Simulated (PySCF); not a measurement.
**GeS(OH)₂: relaxation and vibrations of the singlet**

The task is one start of a wider search on GeS(OH)₂: the singlet, built as trigonal planar. It is relaxed, tested by its Hessian and followed downhill if it is a saddle.

Computed with PySCF 2.14.0. Level: PBE0, basis Ge def2-TZVP, S def2-TZVP, O def2-TZVP, H def2-TZVP, no relativity, density fitting.

## 1. Where the work starts

6 atoms, charge 0, spin multiplicity 1.

Bond lengths: Ge1–S2 2.050 Å, Ge1–O3 1.840 Å, Ge1–O4 1.840 Å, O3–H5 0.960 Å, O4–H6 0.960 Å. Angles: S2–Ge1–O3 120.0°, S2–Ge1–O4 120.0°, O3–Ge1–O4 120.0°, Ge1–O3–H5 130.0°, Ge1–O4–H6 130.0°.

Coordinates in bohr (charge 0 multiplicity 1):
```
Ge    0.2185    0.3985    0.0000
S    -1.7185   -2.9565    0.0000
O     3.6956    0.3985    0.0000
O    -1.5200    3.4098    0.0000
H     4.8617   -0.9912    0.0000
H    -0.8996    5.1145    0.0000
```

## 2. Relaxing the singlet from the trigonal planar start

The steps below are one call of a driver around PySCF. For each, scf.py gives the equivalent set-up of the SCF; relaxations use the driver's own optimiser. Before each start the driver seeks the lowest SCF state from one or more starting densities and follows internal instabilities, so scf.py alone need not reach the same state.

The program finds Cs symmetry in the start, which this walk keeps. Threshold on the gradient: 0.0003 Eh/bohr, with a further test on the energy change.

The input, scf.py:

```python
from pyscf import gto, scf, dft
mol = gto.M(atom='''
Ge     0.115627     0.210876     0.000000
S     -0.909373    -1.564524     0.000000
O      1.955627     0.210876     0.000000
O     -0.804373     1.804376     0.000000
H      2.572727    -0.524524     0.000000
H     -0.476073     2.706476     0.000000''',
    basis={'Ge': 'def2-TZVP', 'S': 'def2-TZVP', 'O': 'def2-TZVP', 'H': 'def2-TZVP'},
    charge=0, spin=0)
mf = dft.RKS(mol, xc='PBE0')
mf.grids.atom_grid = (50, 194)
aux = {'Ge': 'def2-universal-JKFIT', 'S': 'def2-universal-JKFIT', 'O': 'def2-universal-JKFIT', 'H': 'def2-universal-JKFIT'}
mf = mf.density_fit(auxbasis=aux)
mf.kernel()
```

Further steps of the session: Is it a minimum? Harmonic modes.

Q: Predict the outcome of this session. Wanted: minimum; geometry; wavenumbers; dipole moment; highest occupied, lowest empty level; polar-tensor charge of Ge1; zero-point energy; atomisation energy.

**Answer**, as computed:

| quantity | value |
| --- | --- |
| minimum | singlet, Cs |
| geometry | Ge–O 1.743 Å, Ge–O 1.757 Å, Ge–S 2.014 Å, O–H 0.963 Å (×2); Ge–O–H 110.8°, Ge–O–H 111.8°, O–Ge–O 101.3°, O–Ge–S 129.0°, O–Ge–S 129.7° |
| wavenumbers (cm⁻¹) | 174 (a'), 193 (a''), 244 (a'), 387 (a''), 431 (a''), 552 (a'), 739 (a'), 768 (a'), 931 (a'), 961 (a'), 3849 (a'), 3864 (a') |
| dipole moment | 3.09 D |
| highest occupied, lowest empty level | -7.38, -1.45 eV |
| polar-tensor charge of Ge1 | +1.53 e |
| zero-point energy | 78.3 kJ/mol |
| entropy at 298.15 K | 320.1 J/(mol K) |
| atomisation energy (no zero-point energy) | 2023 kJ/mol |

**Reading.** The trigonal planar start keeps its Cs symmetry and ends in a minimum. The strongest infrared band lies at 387 cm⁻¹ (a''). Only this shape and spin were tried, so other structures or states may lie lower.

Of two of the runs behind this (PySCF; inputs of 6 atoms), the shorter took 40 s of wall time and the longer 3.1 min, on 8 threads (processor not recorded).
